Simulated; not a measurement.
**interstitial H in Zr: molecular dynamics**

Aim: see whether the interstitial stays in its void or moves on. The start is relaxed first. Runs: 150 steps of 0.5 fs under a Langevin thermostat at 900 K; 220 steps of 0.5 fs under a Langevin thermostat at 1260 K. The host cell (hcp) has 12 atoms; the extra atom is the last.

Program: an electronic-structure code. Level of theory: DFT PBE, plane waves, PAW, scalar-relativistic, no spin polarisation. These are calculated values, not measurements.

## Step 1: The starting structure

The cell holds 13 atoms (HZr12): a = 6.460 Å, b = 9.690 Å, c = 5.145 Å, α = 90.00°, β = 90.00°, γ = 120.00°.

Coordinates:

```
Zr H
1.0
     6.46000    0.00000    0.00000
    -4.84500    8.39179    0.00000
     0.00000    0.00000    5.14539
Zr H
12 1
Direct
  0.00000 0.00000 0.00000
  0.16667 0.22222 0.50000
  0.00000 0.33333 0.00000
  0.16667 0.55556 0.50000
  0.00000 0.66667 0.00000
  0.16667 0.88889 0.50000
  0.50000 0.00000 0.00000
  0.66667 0.22222 0.50000
  0.50000 0.33333 0.00000
  0.66667 0.55556 0.50000
  0.50000 0.66667 0.00000
  0.66667 0.88889 0.50000
  0.84138 0.44718 0.24194
```

## Step 2: Preparing the start

Contents of input.yaml:

```yaml
crystal:
  lattice:
    - [6.46, 0.0, 0.0]
    - [-4.845, 8.391786, 0.0]
    - [0.0, 0.0, 5.14539]
  atoms:
    - { symbol: Zr, position: [0.0, 0.0, 0.0] }
    - { symbol: Zr, position: [0.1666667, 0.2222222, 0.5] }
    - { symbol: Zr, position: [0.0, 0.3333333, 0.0] }
    - { symbol: Zr, position: [0.1666667, 0.5555556, 0.5] }
    - { symbol: Zr, position: [0.0, 0.6666667, 0.0] }
    - { symbol: Zr, position: [0.1666667, 0.8888889, 0.5] }
    - { symbol: Zr, position: [0.5, 0.0, 0.0] }
    - { symbol: Zr, position: [0.6666667, 0.2222222, 0.5] }
    - { symbol: Zr, position: [0.5, 0.3333333, 0.0] }
    - { symbol: Zr, position: [0.6666667, 0.5555556, 0.5] }
    - { symbol: Zr, position: [0.5, 0.6666667, 0.0] }
    - { symbol: Zr, position: [0.6666667, 0.8888889, 0.5] }
    - { symbol: H, position: [0.8413827, 0.4471771, 0.2419427] }
basis:
  ecutwfc: 420.0
kpoints:
  mp_grid: { grid: [3, 2, 3] }
hamiltonian:
  xc: pbe
scf:
  occupations: { method: fermi_dirac, width: 0.1 }
  lower_state_search: "off"
relax:
  f_tol: 0.08
  max_steps: 25
  adjacent_minimum: "off"
output:
  write_density: true
  write_potential: true
  elf: true
  volumetric_format: npy
```

The run is started by

```console
$ dft run input.yaml --threads 2 --pin off --max-ram 5120MiB --backend cpu --events-out ev --progress --plain --runs-dir out
```

The program printed (excerpt; [...] marks lines left out):

```text
Warning: RAYON_NUM_THREADS=2 ignored (pool sized by the plan → 2); use --threads N
[...]
Pseudopotentials: kind: paw
Pseudopotential: Zr, paw, valence charge 12, recommended cutoff 420 eV (normal), Zr.paw
Pseudopotential: H, paw, valence charge 1, recommended cutoff 420 eV (normal), H.paw
Functional definition: PBE
[...]
Crystal: 13 atoms, lattice volume = 278.936 Å³
Basis set: ecut = 420 eV, 5473 PW (Γ), exchange–correlation on 90×144×72 points (8 copies of the dense FFT grid, shifted against one another)
Bands: 87, of which v1, the nominal top of the filled ones, is band 73 counted from 1 (72 counted from 0)
Symmetry: 1 space group operations
Space group: P1 (ITA 1), of the structure as read, at distance tolerance 6.5e-5 Å
k-points: 10 of 18 (time reversal used)
[...]
SCF iter   1: F=—  HF=-50222.276747 eV  |F-HF|=—  |Δ(HF+E_count)|=         —  Δρ=3.45e-3  dr2=1.30e-1  ethr=1.77e-3  ⟨swp⟩=6.6  Hψ=3306  notcnv=0
[...]
relax step   1: F+E_penalty+E_count = -50222.27403703 eV  Δ(F+E_penalty+E_count) = +0.000e0 eV  max|allowed force component| = 2.726e-1 eV/Å  Δτ_max = 0.0000 Å  (6 SCF iters, dr2 threshold 1.00e-4 eV, accepted)
[...]
relax step   3: F+E_penalty+E_count = -50222.30677132 eV  Δ(F+E_penalty+E_count) = -3.273e-2 eV  max|allowed force component| = 9.303e-2 eV/Å  Δτ_max = 0.0491 Å  (9 SCF iters, accepted)
[...]
relax step   4: F+E_penalty+E_count = -50222.31012072 eV  Δ(F+E_penalty+E_count) = -3.349e-3 eV  max|allowed force component| = 3.480e-2 eV/Å  Δτ_max = 0.0331 Å  (7 SCF iters, accepted)
NSCF: frozen V_eff on 10 k-points
```

## Step 3: The log goes on: start relaxed

The log, continued (excerpt; [...] marks lines left out):

```text
[...]
SCF converged after 7 iterations
Free energy (F): -50222.310121 eV
[...]
E sigma→0 (E₀):  -50222.015752 eV
Entropy (-TS):   -0.588737 eV (-45.287 meV/atom)
Fermi energy:    14.071895 eV
[...]
--- Forces (eV/Å), atoms counted from 1 ---
  atom   1  Zr    -0.01685904    -0.01368952     0.01225365
  atom   2  Zr    -0.00201471    -0.00673741     0.01169844
  atom   3  Zr     0.00439129     0.01661621    -0.02074642
  atom   4  Zr     0.00505825    -0.00487207     0.00018872
  atom   5  Zr     0.01121685     0.01628553    -0.02089281
  atom   6  Zr    -0.00106827    -0.02002838    -0.00908196
  atom   7  Zr     0.00463653     0.01000826    -0.00088904
  atom   8  Zr    -0.01247837    -0.00411545     0.03479593
[...]
--- Band table (eV; the first three rows and the last of 10) ---
[...]
--- Relaxed structure (4 steps of the walk, 3 accepted, 0 SCFs on fresh bases) ---
[...]
    - { symbol: Zr, position: [0.0029174210373109632, 0.3306993932151831, -0.0020386280927547702] }
    - { symbol: Zr, position: [0.17221135790568318, 0.5580887609598986, 0.5074569691864816] }
    - { symbol: Zr, position: [0.0022307472702810527, 0.6704238558828729, 0.0033195670643926247] }
    - { symbol: Zr, position: [0.1693737872975773, 0.8910701444487369, 0.5000688009473299] }
    - { symbol: Zr, position: [0.49859085599914843, -0.0016936136153714659, -0.0016633985283210507] }
    - { symbol: Zr, position: [0.6653408755390058, 0.2186395069813123, 0.4953921190975764] }
    - { symbol: Zr, position: [0.4955188056627138, 0.3314183921002305, -0.007657035963979752] }
    - { symbol: Zr, position: [0.6648742173662191, 0.5586136557765667, 0.5011404200834647] }
    - { symbol: Zr, position: [0.5012221182892695, 0.667975309658305, 0.006164933127658732] }
    - { symbol: Zr, position: [0.6658749038445783, 0.888064962151921, 0.503575985797997] }
    - { symbol: H, position: [0.8342315008929557, 0.4444257517512923, 0.24962405890124956] }
```

It took 63 s on 2 threads of Arm Neoverse V1, shared host; peak memory 0.72 GiB.

Relaxation path:

```
step  energy from step 1 (eV/cell)  largest force component (eV/Å)
   1                        0.0000                          0.2726
  2x                        0.0789                          0.6873
   3                       -0.0327                          0.0930
   4                       -0.0361                          0.0348
```

Step 1 is the start. 1 step was tried and not accepted (marked x).

The atom that moved most is H13, by 0.06 Å.

## Step 4: Run 1

150 steps of 0.5 fs under a Langevin thermostat at 900 K, from the relaxed start.

Contents of input.yaml:

```yaml
crystal:
  lattice:
    - [6.46, 0.0, 0.0]
    - [-4.845, 8.391786, 0.0]
    - [0.0, 0.0, 5.14539]
  atoms:
    - { symbol: Zr, position: [0.00236995, 0.00134119, -0.00606373] }
    - { symbol: Zr, position: [0.16662636, 0.2214432, 0.49262264] }
    - { symbol: Zr, position: [0.00291742, 0.33069939, -0.00203863] }
    - { symbol: Zr, position: [0.17221136, 0.55808876, 0.50745697] }
    - { symbol: Zr, position: [0.00223075, 0.67042386, 0.00331957] }
    - { symbol: Zr, position: [0.16937379, 0.89107014, 0.5000688] }
    - { symbol: Zr, position: [0.49859086, -0.00169361, -0.0016634] }
    - { symbol: Zr, position: [0.66534088, 0.21863951, 0.49539212] }
    - { symbol: Zr, position: [0.49551881, 0.33141839, -0.00765704] }
    - { symbol: Zr, position: [0.66487422, 0.55861366, 0.50114042] }
    - { symbol: Zr, position: [0.50122212, 0.66797531, 0.00616493] }
    - { symbol: Zr, position: [0.6658749, 0.88806496, 0.50357599] }
    - { symbol: H, position: [0.8342315, 0.44442575, 0.24962406] }
basis:
  ecutwfc: 420.0
kpoints:
  mp_grid: { grid: [3, 2, 3] }
hamiltonian:
  xc: pbe
scf:
  occupations: { method: fermi_dirac, width: 0.1 }
  lower_state_search: "off"
md:
  timestep: 0.5
  n_steps: 150
  ensemble: nvt_langevin
  temperature: 900.0
  initial_velocities: maxwell_boltzmann
  seed: 906015
  friction: 0.01
```

The run is started by

```console
$ dft run input.yaml --threads 2 --pin off --max-ram 5120MiB --backend cpu --events-out ev --progress --plain --runs-dir out
```

The program printed (excerpt; [...] marks lines left out):

```text
Warning: md: disabling space-group detection — thermal motion breaks the input geometry's symmetry, so no spatial operation reduces the k-mesh or symmetrises the density; time reversal is kept, so that k and −k are solved as one point where they differ and the mesh holds both, and exact [...]
Warning: RAYON_NUM_THREADS=2 ignored (pool sized by the plan → 2); use --threads N
[...]
[... 4 set-up lines as earlier in the session ...]
[...]
Crystal: 13 atoms, lattice volume = 278.936 Å³
Basis set: ecut = 420 eV, 5473 PW (Γ), exchange–correlation on 90×144×72 points (8 copies of the dense FFT grid, shifted against one another)
Bands: 87, of which v1, the nominal top of the filled ones, is band 73 counted from 1 (72 counted from 0)
[... 1 set-up line as earlier in the session ...]
k-points: 10 of 18 (time reversal used)
[...]
SCF iter   1: F=—  HF=-50222.311499 eV  |F-HF|=—  |Δ(HF+E_count)|=         —  Δρ=3.44e-3  dr2=1.22e-1  ethr=1.77e-3  ⟨swp⟩=6.4  Hψ=3348  notcnv=0
[...]
md step     0: t =     0.00 fs  T =   830.8 K  F+E_penalty+E_count = -50222.31012074 eV  E_kin = 1.396008 eV  (8 SCF iters)
[...]
md step    11: t =     5.50 fs  T =   874.9 K  F+E_penalty+E_count = -50222.27451523 eV  E_kin = 1.470235 eV  (4 SCF iters)
[...]
md step    22: t =    11.00 fs  T =   894.6 K  F+E_penalty+E_count = -50222.19516872 eV  E_kin = 1.503306 eV  (4 SCF iters)
[...]
md step    33: t =    16.50 fs  T =   833.2 K  F+E_penalty+E_count = -50222.11155358 eV  E_kin = 1.400059 eV  (4 SCF iters)
[...]
md step    42: t =    21.00 fs  T =   729.1 K  F+E_penalty+E_count = -50222.03854625 eV  E_kin = 1.225108 eV  (4 SCF iters)
md step    43: t =    21.50 fs  T =   762.5 K  F+E_penalty+E_count = -50222.02886002 eV  E_kin = 1.281227 eV  (4 SCF iters)
```

## Step 5: The log goes on: dynamics from the start

The log, continued (excerpt; [...] marks lines left out):

```text
md step    44: t =    22.00 fs  T =   787.4 K  F+E_penalty+E_count = -50222.01985135 eV  E_kin = 1.323178 eV  (4 SCF iters)
[...]
md step    67: t =    33.50 fs  T =   747.6 K  F+E_penalty+E_count = -50221.80870454 eV  E_kin = 1.256239 eV  (4 SCF iters)
[...]
md step    90: t =    45.00 fs  T =   559.9 K  F+E_penalty+E_count = -50221.33427767 eV  E_kin = 0.940809 eV  (6 SCF iters)
[...]
md step   113: t =    56.50 fs  T =   413.9 K  F+E_penalty+E_count = -50221.12867404 eV  E_kin = 0.695587 eV  (4 SCF iters)
[...]
md step   149: t =    74.50 fs  T =   477.8 K  F+E_penalty+E_count = -50221.00556815 eV  E_kin = 0.802954 eV  (4 SCF iters)
[...]
md step   150: t =    75.00 fs  T =   469.0 K  F+E_penalty+E_count = -50221.01827483 eV  E_kin = 0.788037 eV  (6 SCF iters)
SCF converged after 6 iterations
Free energy (F): -50221.018275 eV
[...]
E sigma→0 (E₀):  -50220.751734 eV
Entropy (-TS):   -0.533082 eV (-41.006 meV/atom)
Fermi energy:    13.978978 eV
[...]
--- Forces (eV/Å), atoms counted from 1 ---
  atom   1  Zr     0.26756228     0.39240287    -0.85012822
  atom   2  Zr    -0.17140149    -0.26333194     0.45048394
  atom   3  Zr     0.38124807    -0.12133907     0.36576633
  atom   4  Zr     0.01206663    -0.15637509    -0.30286975
  atom   5  Zr    -0.50634505    -0.03045893     0.21073940
  atom   6  Zr    -0.05100627     0.02639281     0.80351743
  atom   7  Zr    -0.73739271    -0.44260438     0.40537958
  atom   8  Zr    -0.39128177     2.37008967    -0.98775243
[...]
--- MD trajectory: 150 steps, t = 0.0 → 75.0 fs ---
  final state: T = 469.0 K   F+E_penalty+E_count = -50221.01827483 eV   E_kin = 0.788037 eV
```

Wall time 23 min (2 threads of Arm Neoverse V1, shared host); peak memory 0.86 GiB.

## Step 6: The trajectory

One step in 11; energies are changes from step 0; msd is the mean square displacement from the start, the centre of mass held:

```
time (fs)  T (K)  potential energy change (meV/atom)  msd H (Å²)  msd Zr (Å²)
      0.0    831                                 0.0       0.000        0.000
      5.5    875                                 2.7       0.025        0.001
     11.0    895                                 8.8       0.070        0.003
     16.5    833                                15.3       0.093        0.006
     22.0    787                                22.3       0.089        0.011
     27.5    835                                28.9       0.055        0.017
     33.0    692                                37.3       0.006        0.023
     38.5    757                                52.9       0.044        0.030
     44.0    563                                72.4       0.157        0.037
     49.5    564                                80.4       0.140        0.044
     55.0    414                                88.9       0.088        0.049
     60.5    371                                93.5       0.070        0.054
     66.0    403                                92.1       0.091        0.056
     71.5    413                               100.6       0.249        0.058
     75.0    469                                99.4       0.284        0.059
```

time (fs), T (K) and a bar:
```
      0.0        831 ##########################
      3.5        851 ###########################
      6.5        902 ##############################
     10.0        908 ##############################
     13.0        831 ##########################
     16.5        833 ##########################
     19.5        712 ###################
     23.0        799 ########################
     26.0        816 #########################
     29.5        714 ###################
     32.5        694 ##################
     36.0        743 #####################
     39.0        743 #####################
     42.5        634 ###############
     45.5        552 ##########
     49.0        555 ##########
     52.0        495 #######
     55.5        400 ##
     58.5        409 ##
     62.0        368 
     65.0        391 #
     68.5        458 #####
     71.5        413 ###
     75.0        469 ######
```

## Step 7: Positions and forces

Extended XYZ, with forces in eV/Å:

```xyz
13
Lattice="6.460 0.000 0.000 -4.845 8.392 0.000 0.000 0.000 5.145" Properties=species:S:1:pos:R:3:forces:R:3 pbc="T T T" time_fs=9.5 T=933 dE=0.0914
Zr    0.010   -0.008   -0.052    0.091    0.012   -0.028
Zr    0.033    1.870    2.534   -0.143   -0.042    0.181
Zr   -1.596    2.760   -0.009    0.163    0.004    0.005
Zr   -1.605    4.692    2.632   -0.057   -0.140   -0.087
Zr   -3.193    5.610    0.025   -0.223    0.165   -0.120
Zr   -3.203    7.447    2.528   -0.093    0.177    0.070
Zr    3.239    0.004   -0.043   -0.073   -0.074    0.041
Zr    3.217    1.782    2.561    0.078    0.261    0.039
Zr    1.613    2.784    0.040   -0.030    0.123   -0.256
Zr    1.571    4.737    2.590    0.082   -0.130    0.211
Zr   -0.025    5.600    0.050    0.078    0.103   -0.045
Zr   -0.006    7.486    2.558    0.019   -0.089    0.041
H     3.151    3.947    1.343    0.109   -0.369   -0.051
13
Lattice="6.460 0.000 0.000 -4.845 8.392 0.000 0.000 0.000 5.145" Properties=species:S:1:pos:R:3:forces:R:3 pbc="T T T" time_fs=19.0 T=726 dE=0.2378
Zr    0.017   -0.028   -0.065    0.210    0.043   -0.121
Zr    0.044    1.889    2.527   -0.187   -0.144    0.350
Zr   -1.610    2.741   -0.017    0.227    0.009    0.077
Zr   -1.609    4.694    2.656   -0.026   -0.236   -0.131
Zr   -3.167    5.592    0.028   -0.352    0.087    0.035
Zr   -3.166    7.421    2.487   -0.271    0.268    0.168
Zr    3.251    0.014   -0.072   -0.190   -0.183    0.106
Zr    3.192    1.723    2.577    0.115    0.667   -0.052
Zr    1.624    2.798    0.108   -0.056    0.136   -0.439
Zr    1.567    4.782    2.617    0.158   -0.193    0.245
Zr   -0.055    5.592    0.062    0.237    0.162    0.051
Zr   -0.028    7.535    2.522    0.218   -0.305    0.091
H     3.209    3.951    1.486   -0.084   -0.311   -0.380
13
Lattice="6.460 0.000 0.000 -4.845 8.392 0.000 0.000 0.000 5.145" Properties=species:S:1:pos:R:3:forces:R:3 pbc="T T T" time_fs=28.0 T=771 dE=0.3833
Zr    0.030   -0.032   -0.069    0.262    0.029   -0.244
Zr    0.043    1.902    2.515   -0.264   -0.221    0.523
Zr   -1.617    2.739   -0.019    0.181   -0.048    0.161
Zr   -1.625    4.687    2.681   -0.051   -0.318   -0.333
Zr   -3.153    5.577    0.027   -0.470    0.098    0.113
Zr   -3.131    7.408    2.451   -0.438    0.190    0.191
Zr    3.273    0.019   -0.109   -0.262   -0.267    0.353
Zr    3.167    1.661    2.608    0.137    1.065   -0.313
Zr    1.634    2.814    0.170    0.000    0.177   -0.591
Zr    1.572    4.819    2.637    0.078   -0.284    0.216
Zr   -0.083    5.592    0.073    0.372    0.137    0.085
Zr   -0.052    7.559    2.481    0.445   -0.450    0.150
H     3.169    3.837    1.474    0.010   -0.108   -0.310
13
Lattice="6.460 0.000 0.000 -4.845 8.392 0.000 0.000 0.000 5.145" Properties=species:S:1:pos:R:3:forces:R:3 pbc="T T T" time_fs=37.5 T=768 dE=0.6480
Zr    0.044   -0.039   -0.060    0.299    0.055   -0.410
Zr    0.032    1.916    2.504   -0.273   -0.269    0.589
Zr   -1.633    2.740   -0.025    0.071   -0.072    0.200
Zr   -1.641    4.680    2.701   -0.017   -0.311   -0.502
Zr   -3.143    5.570    0.033   -0.589    0.086   -0.027
Zr   -3.113    7.401    2.408   -0.489    0.086    0.295
Zr    3.314    0.019   -0.142   -0.390   -0.364    0.658
Zr    3.135    1.605    2.648    0.118    1.434   -0.721
Zr    1.635    2.841    0.205   -0.180   -0.031   -0.884
Zr    1.572    4.855    2.669   -0.114   -0.381    0.113
Zr   -0.127    5.594    0.090    0.634    0.101    0.033
Zr   -0.071    7.571    2.450    0.639   -0.576    0.242
H     3.248    3.683    1.130    0.291    0.241    0.415
13
Lattice="6.460 0.000 0.000 -4.845 8.392 0.000 0.000 0.000 5.145" Properties=species:S:1:pos:R:3:forces:R:3 pbc="T T T" time_fs=47.0 T=543 dE=1.0224
Zr    0.071   -0.043   -0.048    0.264    0.074   -0.586
Zr    0.015    1.917    2.499   -0.332   -0.233    0.662
Zr   -1.657    2.747   -0.028    0.691   -0.502   -0.175
Zr   -1.663    4.669    2.712   -0.034   -0.306   -0.621
Zr   -3.141    5.566    0.044   -0.623   -0.003   -0.164
Zr   -3.110    7.388    2.366   -0.446    0.088    0.539
Zr    3.358    0.014   -0.156   -0.466   -0.426    0.764
Zr    3.103    1.562    2.690    0.029    1.747   -0.982
Zr    1.618    2.844    0.230    0.143    0.143   -0.741
Zr    1.562    4.907    2.700   -0.295   -0.538    0.138
Zr   -0.157    5.586    0.095    0.793    0.098    0.081
Zr   -0.090    7.580    2.415    0.785   -0.653    0.367
H     3.404    3.642    0.936   -0.508    0.511    0.718
13
Lattice="6.460 0.000 0.000 -4.845 8.392 0.000 0.000 0.000 5.145" Properties=species:S:1:pos:R:3:forces:R:3 pbc="T T T" time_fs=56.0 T=396 dE=1.1742
Zr    0.090   -0.058   -0.035    0.170    0.175   -0.750
Zr    0.001    1.913    2.504   -0.394   -0.187    0.679
Zr   -1.666    2.739   -0.038    0.073   -0.070    0.405
Zr   -1.682    4.660    2.705   -0.067   -0.322   -0.519
Zr   -3.142    5.556    0.050   -0.608    0.287   -0.447
Zr   -3.124    7.380    2.336   -0.354    0.104    0.702
Zr    3.396    0.012   -0.158   -0.535   -0.469    0.788
Zr    3.075    1.519    2.717   -0.122    2.004   -1.083
Zr    1.601    2.839    0.232   -0.138   -0.041   -0.872
Zr    1.541    4.952    2.723   -0.141   -0.833   -0.134
Zr   -0.174    5.582    0.093    0.725    0.038    0.134
Zr   -0.107    7.577    2.398    0.833   -0.689    0.479
H     3.138    3.808    1.032    0.559    0.003    0.619
13
Lattice="6.460 0.000 0.000 -4.845 8.392 0.000 0.000 0.000 5.145" Properties=species:S:1:pos:R:3:forces:R:3 pbc="T T T" time_fs=65.5 T=392 dE=1.1948
Zr    0.102   -0.076   -0.029    0.216    0.274   -0.831
Zr   -0.020    1.924    2.506   -0.314   -0.214    0.601
Zr   -1.665    2.719   -0.051    0.230   -0.080    0.433
Zr   -1.703    4.654    2.707   -0.235   -0.357   -0.539
Zr   -3.150    5.544    0.051   -0.606    0.209   -0.225
Zr   -3.144    7.386    2.327   -0.234    0.083    0.758
Zr    3.432   -0.005   -0.157   -0.650   -0.496    0.717
Zr    3.062    1.486    2.721   -0.298    2.283   -1.108
Zr    1.589    2.846    0.212    0.292    0.161   -0.458
Zr    1.502    4.978    2.738    0.163   -0.958   -0.274
Zr   -0.189    5.564    0.092    0.680    0.066    0.257
Zr   -0.105    7.585    2.387    0.789   -0.741    0.538
H     3.079    3.966    1.363   -0.032   -0.232    0.132
13
Lattice="6.460 0.000 0.000 -4.845 8.392 0.000 0.000 0.000 5.145" Properties=species:S:1:pos:R:3:forces:R:3 pbc="T T T" time_fs=75.0 T=469 dE=1.2918
Zr    0.118   -0.097   -0.036    0.268    0.392   -0.850
Zr   -0.048    1.940    2.512   -0.171   -0.263    0.451
Zr   -1.657    2.697   -0.059    0.381   -0.121    0.366
Zr   -1.738    4.633    2.704    0.012   -0.156   -0.303
Zr   -3.178    5.533    0.052   -0.506   -0.030    0.211
Zr   -3.168    7.402    2.335   -0.051    0.026    0.803
Zr    3.455   -0.033   -0.144   -0.737   -0.443    0.405
Zr    3.053    1.482    2.713   -0.391    2.370   -0.988
Zr    1.589    2.854    0.182    0.293    0.095   -0.228
Zr    1.481    4.986    2.753    0.175   -0.910   -0.238
Zr   -0.202    5.545    0.079    0.613    0.037    0.451
Zr   -0.088    7.606    2.365    0.633   -0.763    0.662
H     3.076    4.026    1.701   -0.517   -0.233   -0.742
```

On run 1: Against a set 900 K the second half averages 491 K, going from 768 to 469 K over that half; 85 meV/atom has gone into potential energy, and a thermostat that acts over some 100 fs has not made it up in 75 fs. The interstitial H13 strays up to 0.54 Å from where this run began and ends 0.53 Å from it (the host's drift taken out), so it has kept its site.

(Part 1 of 2 ends here.)
